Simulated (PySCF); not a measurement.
# MnN6H18 (+2): ligand-field states, spin distribution

Wanted: ligand-field states, spin distribution for MnN6H18 (+2).

Programs: PySCF 2.14.0, with routines of our own; each step states its level. All values are computed. Atoms count from 0.

## 1. The starting structure

25 atoms, charge 2, states of the metal's open shell are computed; geometry from: model start, shaken.

## 2. Optimising the geometry at PBE0-D3(BJ)/def2-SVP

Job settings and geometry (Å):

```
{"job": {"xc": "PBE0", "basis": "def2-SVP", "d3": "d3bj", "grid": 1, "maxiter": 45, "solvent": "water", "kind": "geom"}, "charge": 2, "metal": "Mn", "open_shell": "d5"}
Mn     0.000020     0.004480    -0.004110
N     -0.013360    -0.006820     2.245130
H      0.943260     0.020100     2.642950
H     -0.480490     0.823450     2.655690
H     -0.469600    -0.830060     2.649900
N      0.010430    -0.020160    -2.266860
H     -0.970880    -0.019340    -2.677960
H      0.467650     0.797090    -2.646270
H      0.473530    -0.818910    -2.688090
N      2.251920    -0.000730     0.001700
H      2.627380     0.935190    -0.014680
H      2.638200    -0.455270     0.803990
H      2.649850    -0.457910    -0.824860
N     -2.261680     0.001660     0.000960
H     -2.668710    -0.941210     0.020380
H     -2.673540     0.484070     0.817900
H     -2.659960     0.501190    -0.804670
N     -0.017990     2.261120     0.008650
H     -0.002830     2.660580     0.941360
H      0.826110     2.671910    -0.481310
H     -0.813060     2.643390    -0.469270
N     -0.017810    -2.268690    -0.002940
H      0.013480    -2.633160    -0.962210
H      0.804190    -2.640630     0.441290
H     -0.823050    -2.651800     0.490030
```

Run with:

```bash
> OMP_NUM_THREADS=1 python lf_run.py task.json out
```

One launch serves the whole session: the jobs run in the order shown.

What it wrote:

```text
step   0  E = -1489.31578190  max force = 0.037491
step   1  E = -1489.32149919  max force = 0.004194
step   2  E = -1489.32170188  max force = 0.002300
step   3  E = -1489.32176787  max force = 0.001061
step   4  E = -1489.32178157  max force = 0.000747
step   5  E = -1489.32179518  max force = 0.000694
step   6  E = -1489.32179717  max force = 0.000479
step   7  E = -1489.32179762  max force = 0.000156
optimisation converged
```

Run time: 11 min. Hardware: 1 thread of Arm Neoverse V1, shared host; peak memory 2.3 GiB.

The steps of the relaxation:

| step | energy from step 0 (eV) | largest force component (eV/Å) |
| --- | --- | --- |
| 0 | 0.0000 | 1.9279 |
| 1 | -0.1556 | 0.2157 |
| 2 | -0.1611 | 0.1183 |
| 3 | -0.1629 | 0.0546 |
| 4 | -0.1633 | 0.0384 |
| 5 | -0.1636 | 0.0357 |
| 6 | -0.1637 | 0.0246 |
| 7 | -0.1637 | 0.0080 |

Close pairs (by a distance rule), those that changed most:

```csv
bond,before (Å),after (Å),change (Å)
N5–H6,1.064,1.021,-0.043
Mn0–N1,2.249,2.289,+0.040
N17–H19,1.059,1.021,-0.038
Mn0–N9,2.252,2.289,+0.038
Mn0–N17,2.257,2.290,+0.033
Mn0–N13,2.262,2.290,+0.028
Mn0–N5,2.263,2.290,+0.028
N9–H11,1.000,1.021,+0.022
```

Final coordinates:

```csv
atom,x (Å),y (Å),z (Å)
Mn0,-0.0059,0.0024,-0.0030
N1,-0.0204,-0.0045,2.2858
H2,0.9126,0.0087,2.7011
H3,-0.5115,0.7958,2.6877
H4,-0.4812,-0.8308,2.6705
N5,0.0113,0.0120,-2.2934
H6,-0.9220,0.0034,-2.7082
H7,0.4770,0.8343,-2.6808
H8,0.4969,-0.7927,-2.6934
N9,2.2834,-0.0236,-0.0227
H10,2.7031,0.9075,-0.0254
H11,2.6869,-0.5052,0.7825
H12,2.6621,-0.4978,-0.8443
N13,-2.2955,0.0271,0.0152
H14,-2.7118,-0.9055,0.0155
H15,-2.6765,0.4980,0.8377
H16,-2.7004,0.5095,-0.7889
N17,-0.0167,2.2921,-0.0316
H18,-0.0087,2.7107,0.9000
H19,0.7848,2.6943,-0.5205
H20,-0.8418,2.6731,-0.4977
N21,-0.0002,-2.2867,0.0177
H22,-0.0176,-2.7028,-0.9150
H23,0.8257,-2.6752,0.4762
H24,-0.8008,-2.6847,0.5116
```

| at the end point | value |
| --- | --- |
| point group (found at 0.08 Å tolerance) | S6 |
| rotational constants (GHz, main isotopes) | 1.299, 1.299, 1.271 |
| ⟨S²⟩ | 8.753 |

## 3. Ligand-field states: state-averaged CASSCF in water

Job settings and geometry (Å):

```
{"job": {"kind": "lf", "basis": {"metal": "x2c-TZVPall", "ligand": "x2c-SVPall"}, "nevpt": true, "solvent": "water"}, "charge": 2, "metal": "Mn", "open_shell": "d5"}
Mn     0.000000     0.000000     0.000000
N     -0.016890     2.289489    -0.016890
H     -0.008416     2.704273     0.916415
H      0.783872     2.694069    -0.505000
H     -0.842739     2.672241    -0.480233
N      0.016890    -2.289489     0.016890
H      0.008416    -2.704273    -0.916415
H      0.842739    -2.672241     0.480233
H     -0.783872    -2.694069     0.505000
N     -0.016890    -0.016890     2.289489
H      0.916415    -0.008416     2.704273
H     -0.505000     0.783872     2.694069
H     -0.480233    -0.842739     2.672241
N      0.016890     0.016890    -2.289489
H     -0.916415     0.008416    -2.704273
H      0.480233     0.842739    -2.672241
H      0.505000    -0.783872    -2.694069
N      2.289489    -0.016890    -0.016890
H      2.704273     0.916415    -0.008416
H      2.694069    -0.505000     0.783872
H      2.672241    -0.480233    -0.842739
N     -2.289489     0.016890     0.016890
H     -2.704273    -0.916415     0.008416
H     -2.672241     0.480233     0.842739
H     -2.694069     0.505000    -0.783872
```

With the program's defaults for keys left out, this is: state-averaged CASSCF of the metal d shell, SC-NEVPT2 on the averaged canonical orbitals, state-interaction spin-orbit coupling.

What it wrote:

```text
basis functions 222, electrons 83, active (5e, 5o)
stage 1: DIIS on the effective Fock matrix, level shift 0.30
cycle   1  E = -1493.3487916344  dE = -1.493e+03  max|g| = 8.100e-01
cycle   2  E = -1492.9078132702  dE =  4.410e-01  max|g| = 1.004e+00
cycle   3  E = -1493.4704579864  dE = -5.626e-01  max|g| = 1.209e+00
cycle   4  E = -1494.1537439484  dE = -6.833e-01  max|g| = 1.375e-01
cycle   5  E = -1494.2282260800  dE = -7.448e-02  max|g| = 6.712e-02
cycle   6  E = -1494.2386717314  dE = -1.045e-02  max|g| = 4.316e-02
cycle   7  E = -1494.2412789961  dE = -2.607e-03  max|g| = 3.602e-02
cycle   8  E = -1494.2429028087  dE = -1.624e-03  max|g| = 1.269e-02
cycle   9  E = -1494.2431330472  dE = -2.302e-04  max|g| = 5.206e-03
cycle  10  E = -1494.2432054473  dE = -7.240e-05  max|g| = 2.817e-03
cycle  11  E = -1494.2432247514  dE = -1.930e-05  max|g| = 1.812e-03
cycle  12  E = -1494.2432299771  dE = -5.226e-06  max|g| = 8.056e-04
cycle  13  E = -1494.2432314856  dE = -1.508e-06  max|g| = 9.097e-04
cycle  14  E = -1494.2432324846  dE = -9.991e-07  max|g| = 4.795e-04
cycle  15  E = -1494.2432328788  dE = -3.942e-07  max|g| = 3.801e-04
cycle  16  E = -1494.2432330717  dE = -1.929e-07  max|g| = 2.490e-04
cycle  17  E = -1494.2432331349  dE = -6.320e-08  max|g| = 1.736e-04
cycle  18  E = -1494.2432331593  dE = -2.437e-08  max|g| = 1.240e-04
cycle  19  E = -1494.2432331732  dE = -1.395e-08  max|g| = 8.928e-05
cycle  20  E = -1494.2432331795  dE = -6.291e-09  max|g| = 6.938e-05
cycle  21  E = -1494.2432331832  dE = -3.685e-09  max|g| = 5.156e-05
cycle  22  E = -1494.2432331851  dE = -1.838e-09  max|g| = 3.683e-05
cycle  23  E = -1494.2432331865  dE = -1.399e-09  max|g| = 3.029e-05
cycle  24  E = -1494.2432331870  dE = -5.041e-10  max|g| = 2.978e-05
cycle  25  E = -1494.2432331874  dE = -4.075e-10  max|g| = 2.359e-05
cycle  26  E = -1494.2432331876  dE = -2.415e-10  max|g| = 1.975e-05
cycle  27  E = -1494.2432331878  dE = -1.849e-10  max|g| = 2.152e-05
cycle  28  E = -1494.2432331879  dE = -1.330e-10  max|g| = 1.913e-05
cycle  29  E = -1494.2432331880  dE = -9.322e-11  max|g| = 1.590e-05
cycle  30  E = -1494.2432331881  dE = -1.041e-10  max|g| = 1.278e-05
cycle  31  E = -1494.2432331882  dE = -9.413e-11  max|g| = 1.071e-05
cycle  32  E = -1494.2432331883  dE = -7.049e-11  max|g| = 1.040e-05
cycle  33  E = -1494.2432331883  dE = -5.321e-11  max|g| = 8.776e-06
converged average energy = -1494.2432331883

 mult deg   label        CASSCF/cm-1   NEVPT2/cm-1
   6   1   6Ag                 0.0           0.0
   4   2   4Eg             24250.2       19144.6
   4   1   4Ag             24257.4       19164.5
   4   2   4Eg             28421.1       24501.5
   4   1   4Ag             28488.5       24605.3
   2   1   2Ag             32864.3       25070.8
   2   2   2Eg             32884.3       25074.0
   4   1   4Ag             30171.0       27488.3
   4   2   4Eg             30186.0       27505.9
   4   1   4Ag             35435.4       30247.8
   4   2   4Eg             35492.7       30322.5
   2   1   2Ag             37762.2       32379.8
   2   2   2Eg             38212.0       32992.7
   2   1   2Ag             38220.1       33014.4
   4   2   4Eg             37727.6       33172.9
   2   2   2Eg             39337.2       34139.2
   2   1   2Ag             39374.6       34166.5
   2   2   2Eg             40851.6       36247.1
   4   2   4Eg             40090.8       37209.6
   4   1   4Ag             40179.7       37345.5
   2   1   2Ag             46919.2       39754.7
   2   1   2Ag             42896.7       39826.1
   2   2   2Eg             45714.9       39827.0
   2   2   2Eg             46986.8       39850.1
   2   1   2Ag             45417.1       40829.9
   2   2   2Eg             45428.2       40842.3
   2   2   2Eg             50316.2       43900.2
   2   1   2Ag             50335.7       43995.1
   4   1   4Ag             51457.7       45189.5
   4   1   4Ag             51292.6       45633.1
   4   2   4Eg             51358.8       45774.7
   2   1   2Ag             53175.6       46401.1
   2   2   2Eg             52275.5       46918.6
   2   1   2Ag             52261.6       46920.1
   2   2   2Eg             53026.3       46998.9
   2   1   2Ag             55554.6       48110.3
   2   2   2Eg             55566.3       48215.1
   2   1   2Ag             53148.5       48976.9
   2   2   2Eg             54829.3       49581.4
   2   1   2Ag             54999.7       49743.9
   4   1   4Ag             54721.2       50148.2
   4   2   4Eg             54739.5       50175.7
   2   2   2Eg             57915.7       53124.4
   2   2   2Eg             58463.4       53401.7
   2   1   2Ag             58481.2       53419.2
   2   1   2Ag             58439.7       54220.8
   2   2   2Eg             58533.3       54254.9
   2   1   2Ag             60381.9       54391.4
   2   2   2Eg             60368.8       54403.9
   2   1   2Ag             60865.4       54448.2
   2   1   2Ag             63630.6       54519.2
   2   2   2Eg             64811.7       61847.8
   2   1   2Ag             64855.7       61920.6
   2   2   2Eg             72999.2       64166.9
   2   2   2Eg             73932.8       65235.6
   2   1   2Ag             73963.0       65303.0
   2   2   2Eg             78812.3       68704.5
   2   1   2Ag             80396.3       71085.1
   2   2   2Eg             80456.1       71164.6
   2   1   2Ag             81760.7       73093.8

spin-orbit levels / cm-1
      0.00  x4  6Ag 1.00
      0.02  x2  6Ag 1.00
  19090.03  x2  4Eg 0.79 4Ag 0.20
  19113.62  x2  4Eg 0.76 4Ag 0.24
  19114.33  x2  4Eg 0.68 4Ag 0.32
  19161.26  x2  4Eg 0.96 4Ag 0.03
  19176.52  x2  4Ag 0.76 4Eg 0.24
  19208.50  x2  4Eg 0.55 4Ag 0.44
  24368.85  x2  4Eg 0.77 4Ag 0.13 2Eg 0.05
  24418.78  x2  4Eg 0.88 4Ag 0.06 2Eg 0.04
  24455.71  x2  4Eg 0.67 4Ag 0.27 2Eg 0.06
  24564.33  x2  4Eg 1.00
  24622.45  x2  4Ag 0.69 4Eg 0.30
  24635.10  x2  4Ag 0.74 4Eg 0.24
  24837.99  x2  2Eg 0.57 2Ag 0.30 4Ag 0.07
  25301.47  x2  2Ag 0.62 2Eg 0.32 4Eg 0.05
  25302.77  x2  2Eg 0.93 4Ag 0.04
  27478.91  x2  4Ag 0.86 4Eg 0.14
  27479.26  x2  4Ag 0.87 4Eg 0.12
  27497.23  x2  4Eg 0.99
  27503.81  x2  4Eg 0.87 4Ag 0.13
  27504.53  x2  4Eg 0.91 4Ag 0.08
  27506.28  x2  4Eg 0.94 4Ag 0.05
  30123.21  x2  4Ag 0.68 4Eg 0.32
  30130.15  x2  4Ag 0.55 4Eg 0.45
  30172.73  x2  4Eg 0.99
  30382.97  x2  4Eg 0.55 4Ag 0.45
  30415.90  x2  4Eg 0.92 4Ag 0.07
  30522.93  x2  4Eg 0.75 4Ag 0.23
```

It took 40 s on 1 thread of Arm Neoverse V1, shared host; peak memory 1.2 GiB.

From this job:

```csv
quantity,value
spin-orbit constant ζ,309 cm⁻¹
```

Powder susceptibility:

```csv
T (K),χT (cm³ K/mol),μ(eff)
2,4.386,5.92
5,4.386,5.92
10,4.386,5.92
20,4.386,5.92
30,4.386,5.92
50,4.386,5.92
75,4.386,5.92
100,4.386,5.92
150,4.386,5.92
200,4.386,5.92
250,4.386,5.92
300,4.386,5.92
```

The fields below are evaluated on a grid from the run's orbitals.

The spin density lies nearest to Mn0 96 %.

## 4. Spin distribution: unrestricted DFT, spin states

Settings changed since step 3:

```diff
@@ -1,2 +1,2 @@
-{"job": {"kind": "lf", "basis": {"metal": "x2c-TZVPall", "ligand": "x2c-SVPall"}, "nevpt": true, "solvent": "water"}, "charge": 2, "metal": "Mn", "open_shell": "d5"}
+{"job": {"kind": "spin", "xc": "BP86"}, "charge": 2, "metal": "Mn", "open_shell": "d5"}
 Mn     0.000000     0.000000     0.000000
```

With the program's defaults for keys left out, this is: unrestricted DFT energies of the spin multiplicities at one geometry, beside CASSCF and NEVPT2 of the metal shell.

What it wrote:

```text
multiplicity 6
final grid: 175904 points
cycle   1  E = -1497.9573999736  dE = -5.808e-02  |g| = 1.050e-01  |ddm| = 6.299e-01
cycle   2  E = -1497.9476812305  dE =  9.719e-03  |g| = 2.103e-01  |ddm| = 2.751e-01
cycle   3  E = -1497.9616075115  dE = -1.393e-02  |g| = 1.906e-02  |ddm| = 1.663e-01
cycle   4  E = -1497.9617139059  dE = -1.064e-04  |g| = 9.188e-03  |ddm| = 1.953e-02
cycle   5  E = -1497.9617448050  dE = -3.090e-05  |g| = 1.325e-03  |ddm| = 7.148e-03
cycle   6  E = -1497.9617457658  dE = -9.608e-07  |g| = 1.091e-04  |ddm| = 1.857e-03
converged SCF energy = -1497.9617457658
multiplicity 2
final grid: 175904 points
cycle   1  E = -1497.8491603724  dE = -4.910e-02  |g| = 3.986e-01  |ddm| = 8.913e-01
cycle   2  E = -1491.8627101636  dE =  5.986e+00  |g| = 2.838e+00  |ddm| = 6.064e+00
cycle   3  E = -1497.8305690028  dE = -5.968e+00  |g| = 4.540e-01  |ddm| = 6.061e+00
cycle   4  E = -1497.8572835666  dE = -2.671e-02  |g| = 3.925e-01  |ddm| = 2.275e-01
cycle   5  E = -1497.8621387744  dE = -4.855e-03  |g| = 3.861e-01  |ddm| = 1.472e-01
cycle   6  E = -1497.8750507953  dE = -1.291e-02  |g| = 3.366e-01  |ddm| = 2.279e-01
cycle   7  E = -1497.8767199760  dE = -1.669e-03  |g| = 3.250e-01  |ddm| = 1.109e-01
cycle   8  E = -1497.8974283175  dE = -2.071e-02  |g| = 2.067e-01  |ddm| = 1.327e-01
cycle   9  E = -1497.9081588414  dE = -1.073e-02  |g| = 1.006e-01  |ddm| = 2.276e-01
cycle  10  E = -1497.9131418069  dE = -4.983e-03  |g| = 3.432e-02  |ddm| = 1.423e-01
cycle  11  E = -1497.9137602144  dE = -6.184e-04  |g| = 1.138e-02  |ddm| = 5.430e-02
cycle  12  E = -1497.9138730238  dE = -1.128e-04  |g| = 4.483e-03  |ddm| = 2.877e-02
cycle  13  E = -1497.9139035482  dE = -3.052e-05  |g| = 2.740e-03  |ddm| = 1.393e-02
cycle  14  E = -1497.9139405345  dE = -3.699e-05  |g| = 2.235e-03  |ddm| = 1.868e-02
cycle  15  E = -1497.9139753850  dE = -3.485e-05  |g| = 2.203e-03  |ddm| = 1.873e-02
cycle  16  E = -1497.9139935083  dE = -1.812e-05  |g| = 2.015e-03  |ddm| = 9.864e-03
cycle  17  E = -1497.9140880592  dE = -9.455e-05  |g| = 1.797e-03  |ddm| = 5.703e-02
cycle  18  E = -1497.9141690550  dE = -8.100e-05  |g| = 1.806e-03  |ddm| = 6.053e-02
cycle  19  E = -1497.9141092085  dE =  5.985e-05  |g| = 2.177e-03  |ddm| = 4.881e-02
cycle  20  E = -1497.9142028666  dE = -9.366e-05  |g| = 2.088e-03  |ddm| = 7.258e-02
cycle  21  E = -1497.9142136949  dE = -1.083e-05  |g| = 1.248e-03  |ddm| = 8.591e-03
cycle  22  E = -1497.9142383284  dE = -2.463e-05  |g| = 1.170e-03  |ddm| = 1.985e-02
cycle  23  E = -1497.9142782865  dE = -3.996e-05  |g| = 1.349e-03  |ddm| = 3.811e-02
cycle  24  E = -1497.9142993547  dE = -2.107e-05  |g| = 1.183e-03  |ddm| = 2.065e-02
cycle  25  E = -1497.9143262766  dE = -2.692e-05  |g| = 1.051e-03  |ddm| = 2.368e-02
cycle  26  E = -1497.9143342208  dE = -7.944e-06  |g| = 1.071e-03  |ddm| = 7.294e-03
cycle  27  E = -1497.9143404093  dE = -6.188e-06  |g| = 1.127e-03  |ddm| = 6.775e-03
cycle  28  E = -1497.9143303372  dE =  1.007e-05  |g| = 1.027e-03  |ddm| = 1.605e-02
cycle  29  E = -1497.9143236913  dE =  6.646e-06  |g| = 1.167e-03  |ddm| = 9.671e-03
cycle  30  E = -1497.9143104662  dE =  1.323e-05  |g| = 1.026e-03  |ddm| = 1.778e-02
cycle  31  E = -1497.9143218031  dE = -1.134e-05  |g| = 1.007e-03  |ddm| = 1.549e-02
cycle  32  E = -1497.9143022743  dE =  1.953e-05  |g| = 9.371e-04  |ddm| = 2.719e-02
cycle  33  E = -1497.9143217739  dE = -1.950e-05  |g| = 9.055e-04  |ddm| = 2.141e-02
cycle  34  E = -1497.9143303743  dE = -8.600e-06  |g| = 8.738e-04  |ddm| = 1.243e-02
cycle  35  E = -1497.9143248060  dE =  5.568e-06  |g| = 9.064e-04  |ddm| = 5.507e-03
cycle  36  E = -1497.9143246841  dE =  1.219e-07  |g| = 8.938e-04  |ddm| = 2.305e-03
converged SCF energy = -1497.9143246841
```

It took 1.8 min on 1 thread of Arm Neoverse V1, shared host; peak memory 1.2 GiB.

Warnings kept with the result: spin contamination in a lower multiplicity.

## 5. Spin distribution: unrestricted DFT, spin states

Settings changed since step 4:

```diff
@@ -1,2 +1,2 @@
-{"job": {"kind": "spin", "xc": "BP86"}, "charge": 2, "metal": "Mn", "open_shell": "d5"}
+{"job": {"kind": "spin", "xc": "TPSSh"}, "charge": 2, "metal": "Mn", "open_shell": "d5"}
 Mn     0.000000     0.000000     0.000000
```

Level: unrestricted DFT energies of the spin multiplicities at one geometry, beside CASSCF and NEVPT2 of the metal shell.

What it wrote:

```text
multiplicity 6
final grid: 175904 points
cycle   1  E = -1497.8020497973  dE = -3.587e-02  |g| = 7.905e-02  |ddm| = 4.591e-01
cycle   2  E = -1497.7998013351  dE =  2.248e-03  |g| = 1.247e-01  |ddm| = 1.748e-01
cycle   3  E = -1497.8045144104  dE = -4.713e-03  |g| = 7.991e-03  |ddm| = 9.168e-02
cycle   4  E = -1497.8045276001  dE = -1.319e-05  |g| = 6.558e-03  |ddm| = 9.418e-03
cycle   5  E = -1497.8045410290  dE = -1.343e-05  |g| = 5.829e-04  |ddm| = 4.159e-03
cycle   6  E = -1497.8045411876  dE = -1.587e-07  |g| = 6.757e-05  |ddm| = 7.801e-04
converged SCF energy = -1497.8045411876
multiplicity 2
final grid: 175904 points
cycle   1  E = -1497.7292090946  dE = -6.318e-02  |g| = 1.946e-01  |ddm| = 5.968e-01
cycle   2  E = -1497.6512542170  dE =  7.795e-02  |g| = 5.606e-01  |ddm| = 5.246e-01
cycle   3  E = -1497.7432753071  dE = -9.202e-02  |g| = 3.563e-02  |ddm| = 3.490e-01
cycle   4  E = -1497.7443835138  dE = -1.108e-03  |g| = 2.287e-02  |ddm| = 5.993e-02
cycle   5  E = -1497.7452948385  dE = -9.113e-04  |g| = 1.232e-02  |ddm| = 4.331e-02
cycle   6  E = -1497.7462891128  dE = -9.943e-04  |g| = 1.119e-02  |ddm| = 5.749e-02
cycle   7  E = -1497.7481314377  dE = -1.842e-03  |g| = 7.715e-03  |ddm| = 1.894e-01
cycle   8  E = -1497.7471330330  dE =  9.984e-04  |g| = 1.049e-02  |ddm| = 1.326e-01
cycle   9  E = -1497.7481799674  dE = -1.047e-03  |g| = 3.182e-03  |ddm| = 1.557e-01
cycle  10  E = -1497.7482077185  dE = -2.775e-05  |g| = 2.375e-03  |ddm| = 8.866e-03
cycle  11  E = -1497.7482167806  dE = -9.062e-06  |g| = 2.086e-03  |ddm| = 5.691e-03
cycle  12  E = -1497.7482193263  dE = -2.546e-06  |g| = 2.418e-03  |ddm| = 7.107e-03
cycle  13  E = -1497.7480977934  dE =  1.215e-04  |g| = 1.700e-03  |ddm| = 4.997e-02
cycle  14  E = -1497.7480350456  dE =  6.275e-05  |g| = 1.683e-03  |ddm| = 3.529e-02
cycle  15  E = -1497.7480187143  dE =  1.633e-05  |g| = 1.434e-03  |ddm| = 1.583e-02
cycle  16  E = -1497.7480209566  dE = -2.242e-06  |g| = 1.448e-03  |ddm| = 1.080e-02
cycle  17  E = -1497.7480240883  dE = -3.132e-06  |g| = 8.298e-04  |ddm| = 8.110e-03
cycle  18  E = -1497.7480242655  dE = -1.772e-07  |g| = 8.128e-04  |ddm| = 3.300e-04
converged SCF energy = -1497.7480242655
```

It took 2.6 min on 1 thread of Arm Neoverse V1, shared host; peak memory 1.4 GiB.

Warnings kept with the result: spin contamination in a lower multiplicity.

[end of part 1 of 3]
